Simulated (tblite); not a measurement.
**C2H8AlFSi (SMILES [CH3][AlH][SiH2]CF): GFN1-xTB**

What is the vertical singlet–triplet gap of C2H8AlFSi at GFN1-xTB? The job is set up through a Python script.

The calculation is run with tblite 0.8.0.

### 1 Starting point

C2H8AlFSi: 13 atoms, total charge 0, spin state singlet. SMILES: `[CH3][AlH][SiH2]CF`. Geometry: relaxed at PBE0-D4/def2-TZVP. This is one conformer, not always the lowest.

Bond lengths: C1–Al2 1.954 Å, Al2–Si3 2.463 Å, Si3–C4 1.929 Å, Al2–F5 2.062 Å, C4–F5 1.479 Å, C1–H6 1.094 Å, C1–H7 1.093 Å, C1–H8 1.096 Å, Al2–H9 1.591 Å, Si3–H10 1.490 Å, Si3–H11 1.491 Å, C4–H12 1.089 Å, C4–H13 1.089 Å. Some angles: C1–Al2–Si3 120.2°, C1–Al2–F5 104.2°, Si3–Al2–F5 72.0°, Al2–Si3–C4 79.6°, Si3–C4–F5 102.8°, Al2–F5–C4 105.5°, C1–Al2–H9 121.7°, Si3–Al2–H9 117.2°, F5–Al2–H9 102.2°, Al2–C1–H6 111.4°.

### 2 Energy and forces at GFN1-xTB

script.py

```python
import json
import numpy as np
from tblite.interface import Calculator

symbols = ["C", "Al", "Si", "C", "F", "H", "H", "H", "H", "H", "H", "H", "H"]
numbers = np.array([6, 13, 14, 6, 9, 1, 1, 1, 1, 1, 1, 1, 1])
positions = np.array([  # bohr
    [-3.108977, -2.764858, 1.436381],
    [-0.151556, -0.639294, 2.044495],
    [3.048317, -0.073888, -1.287470],
    [1.061837, 2.944382, -1.764626],
    [-0.949209, 2.675285, 0.158737],
    [-4.781574, -2.021251, 2.398818],
    [-3.558732, -2.953453, -0.571075],
    [-2.789236, -4.673104, 2.173185],
    [0.541596, 0.349410, 4.798015],
    [5.704327, 0.728867, -0.808803],
    [3.024885, -1.489293, -3.723327],
    [1.966638, 4.730551, -1.290305],
    [0.030425, 3.121072, -3.536244],
])

xtb = Calculator("GFN1-xTB", numbers, positions, charge=0, uhf=0)
xtb.set("verbosity", 0)
xtb.set("accuracy", 0.1)
xtb.add("spin-polarization", 1.0)
res = xtb.singlepoint()

print(f"Energy: {res.get('energy'):.8f} Eh")
eps = np.atleast_2d(res.get("orbital-energies")) * 27.211386
occ = np.atleast_2d(res.get("orbital-occupations"))
filled = occ.sum(axis=0) if eps.shape[0] == 1 else occ[0]
homo = np.nonzero(filled > 0.5)[0].max()
print("  MO   occupation   energy/eV")
for i in range(max(0, homo - 4), min(eps.shape[1], homo + 5)):
    print(f"{i + 1:4d} {filled[i]:10.4f} {eps[0, i]:12.4f}")
mu = res.get("dipole") * 2.541746
print(f"Dipole moment: {np.linalg.norm(mu):.4f} D, components " + " ".join(f"{c:.4f}" for c in mu))
q = res.get("charges")
g = res.get("gradient")
print("atom     charge      dE/dx        dE/dy        dE/dz   (Eh/bohr)")
for i, s in enumerate(symbols):
    print(f"{s:<2}{i + 1:<3} {q[i]:9.4f} {g[i, 0]:12.7f} {g[i, 1]:12.7f} {g[i, 2]:12.7f}")
print(f"gradient norm {np.linalg.norm(g):.6f} Eh/bohr")
out = {k: np.asarray(res.get(k)).tolist() for k in ("energy", "gradient", "charges", "dipole", "orbital-energies", "orbital-occupations")}
out.update(symbols=symbols, positions=(positions * 0.529177210903).tolist())
json.dump(out, open("results.json", "w"))
```

Command:

```console
$ python script.py
```

What it wrote:

```text
Energy: -16.78955624 Eh
  MO   occupation   energy/eV
  11     1.0000     -13.5177
  12     1.0000     -13.0025
  13     1.0000     -12.6338
  14     1.0000     -11.3622
  15     1.0000     -10.3983
  16     0.0000      -6.4166
  17     0.0000      -5.9010
  18     0.0000      -5.6878
  19     0.0000      -5.0749
Dipole moment: 2.3523 D, components -0.4712 1.1622 -1.9901
atom     charge      dE/dx        dE/dy        dE/dz   (Eh/bohr)
C 1     -0.2289    0.0042895    0.0012250   -0.0025934
Al2      0.2777   -0.0166772    0.0000767    0.0032197
Si3      0.1336    0.0068165    0.0177532   -0.0227537
C 4      0.0764    0.0057214   -0.0018412   -0.0030247
F 5     -0.2138   -0.0125608    0.0011274    0.0089380
H 6      0.0500    0.0034719    0.0009915    0.0004653
H 7      0.0416    0.0019611    0.0006665    0.0020274
H 8      0.0432    0.0014695    0.0017179    0.0000263
H 9     -0.1526    0.0025627   -0.0019147    0.0001800
H 10    -0.0703    0.0033854   -0.0004465    0.0108062
H 11    -0.0699   -0.0061793   -0.0076145   -0.0005106
H 12     0.0571    0.0022120   -0.0064511    0.0007952
H 13     0.0556    0.0035274   -0.0052901    0.0024243
gradient norm 0.042826 Eh/bohr
```

Wall time 0.37 s (1 thread of Intel Xeon at 2.50GHz (Skylake/Cascade Lake), shared host).

### 3 The triplet, same level

script.py

```python
import json
import numpy as np
from tblite.interface import Calculator

symbols = ["C", "Al", "Si", "C", "F", "H", "H", "H", "H", "H", "H", "H", "H"]
numbers = np.array([6, 13, 14, 6, 9, 1, 1, 1, 1, 1, 1, 1, 1])
positions = np.array([  # bohr
    [-3.108977, -2.764858, 1.436381],
    [-0.151556, -0.639294, 2.044495],
    [3.048317, -0.073888, -1.287470],
    [1.061837, 2.944382, -1.764626],
    [-0.949209, 2.675285, 0.158737],
    [-4.781574, -2.021251, 2.398818],
    [-3.558732, -2.953453, -0.571075],
    [-2.789236, -4.673104, 2.173185],
    [0.541596, 0.349410, 4.798015],
    [5.704327, 0.728867, -0.808803],
    [3.024885, -1.489293, -3.723327],
    [1.966638, 4.730551, -1.290305],
    [0.030425, 3.121072, -3.536244],
])

calculator = Calculator("GFN1-xTB", numbers, positions, charge=0, uhf=2)
calculator.set("accuracy", 0.1)
calculator.add("spin-polarization", 1.0)
result = calculator.singlepoint()

print(f"Energy: {result.get('energy') * 627.5095:.8f} kcal/mol")
eps = np.atleast_2d(result.get("orbital-energies")) * 27.211386
occ = np.atleast_2d(result.get("orbital-occupations"))
filled = occ.sum(axis=0) if eps.shape[0] == 1 else occ[0]
homo = np.nonzero(filled > 0.5)[0].max()
print(f"HOMO {eps[0, homo]:.4f} eV")
if homo + 1 < eps.shape[1]:
    print(f"LUMO {eps[0, homo + 1]:.4f} eV, gap {eps[0, homo + 1] - eps[0, homo]:.4f} eV")
mu = result.get("dipole") * 2.541746
print(f"dipole: {np.linalg.norm(mu):.4f} D, components " + " ".join(f"{c:.4f}" for c in mu))
q = result.get("charges")
g = result.get("gradient")
print("atom     charge      dE/dx        dE/dy        dE/dz   (Eh/bohr)")
for i, s in enumerate(symbols):
    print(f"{s:<2}{i + 1:<3} {q[i]:9.4f} {g[i, 0]:12.7f} {g[i, 1]:12.7f} {g[i, 2]:12.7f}")
print(f"gradient norm {np.linalg.norm(g):.6f} Eh/bohr")
out = {k: np.asarray(result.get(k)).tolist() for k in ("energy", "gradient", "charges", "dipole", "orbital-energies", "orbital-occupations")}
out.update(symbols=symbols, positions=(positions * 0.529177210903).tolist())
json.dump(out, open("results.json", "w"))
```

Command:

```console
$ python script.py
```

What it wrote:

```text
------------------------------------------------------------
  cycle        total energy    energy error   density error
------------------------------------------------------------
      1     -16.60676423193  -1.6727311E+01   3.3957976E-01
      2     -16.64610547208  -3.9341240E-02   2.0610175E-01
      3     -16.64547752206   6.2795002E-04   4.0124778E-02
      4     -16.64905695449  -3.5794324E-03   9.2483758E-03
      5     -16.64921738092  -1.6042643E-04   4.2679667E-03
      6     -16.64922442585  -7.0449274E-06   2.4925452E-03
      7     -16.64922743387  -3.0080214E-06   5.2150428E-04
      8     -16.64922769647  -2.6259324E-07   1.6152827E-04
      9     -16.64922772536  -2.8892600E-08   6.7802854E-05
     10     -16.64922772750  -2.1447377E-09   1.9164431E-05
     11     -16.64922772785  -3.5103653E-10   7.5752037E-06
     12     -16.64922772789  -3.1633363E-11   3.2988886E-06
     13     -16.64922772792  -3.4091840E-11   7.8902565E-07
------------------------------------------------------------

 total:                                   0.043 sec
Energy: -10447.54856693 kcal/mol
HOMO -6.3328 eV
LUMO -5.6804 eV, gap 0.6524 eV
dipole: 3.4561 D, components -3.0107 1.6314 -0.4677
atom     charge      dE/dx        dE/dy        dE/dz   (Eh/bohr)
C 1     -0.2016    0.0171381    0.0144429    0.0044261
Al2      0.3038   -0.0074773   -0.0090429   -0.0007153
Si3      0.0402   -0.0416191    0.0500392    0.0022496
C 4      0.0929    0.0222672   -0.0122753   -0.0116227
F 5     -0.2210   -0.0063583   -0.0066867    0.0086687
H 6      0.0575    0.0003177   -0.0023498   -0.0005991
H 7      0.0459    0.0016057    0.0004374    0.0014408
H 8      0.0459   -0.0004532    0.0005217   -0.0002967
H 9     -0.1466   -0.0007013   -0.0065289   -0.0099757
H 10    -0.0517    0.0070512   -0.0087408    0.0032269
H 11    -0.0559    0.0049693   -0.0101031   -0.0005443
H 12     0.0463    0.0006963   -0.0060644    0.0006531
H 13     0.0444    0.0025636   -0.0036494    0.0030886
gradient norm 0.079548 Eh/bohr
```

Run time: 0.37 s. Hardware: 1 thread of Intel Xeon at 2.50GHz (Skylake/Cascade Lake), shared host.

### 4 Results

At GFN1-xTB:

```
                                        quantity         value
                           singlet: total energy  -16.78956 Eh
                          singlet: dipole moment        2.35 D
                            singlet: HOMO energy     -10.40 eV
                            singlet: LUMO energy      -6.42 eV
                          singlet: HOMO–LUMO gap       3.98 eV
               singlet: largest force on an atom    1.525 eV/Å
                           triplet: total energy  -16.64923 Eh
                          triplet: dipole moment        3.46 D
                   triplet: HOMO energy (α spin)      -6.33 eV
                   triplet: LUMO energy (α spin)      -5.68 eV
               triplet: largest force on an atom    3.349 eV/Å
vertical energy of the triplet above the singlet      3.819 eV
```

**Reading.** At this shape the triplet lies 3.82 eV (88 kcal/mol) above the singlet. The largest force (singlet) is 1.52 eV/Å: the shape isn't a stationary point for this species at this level.
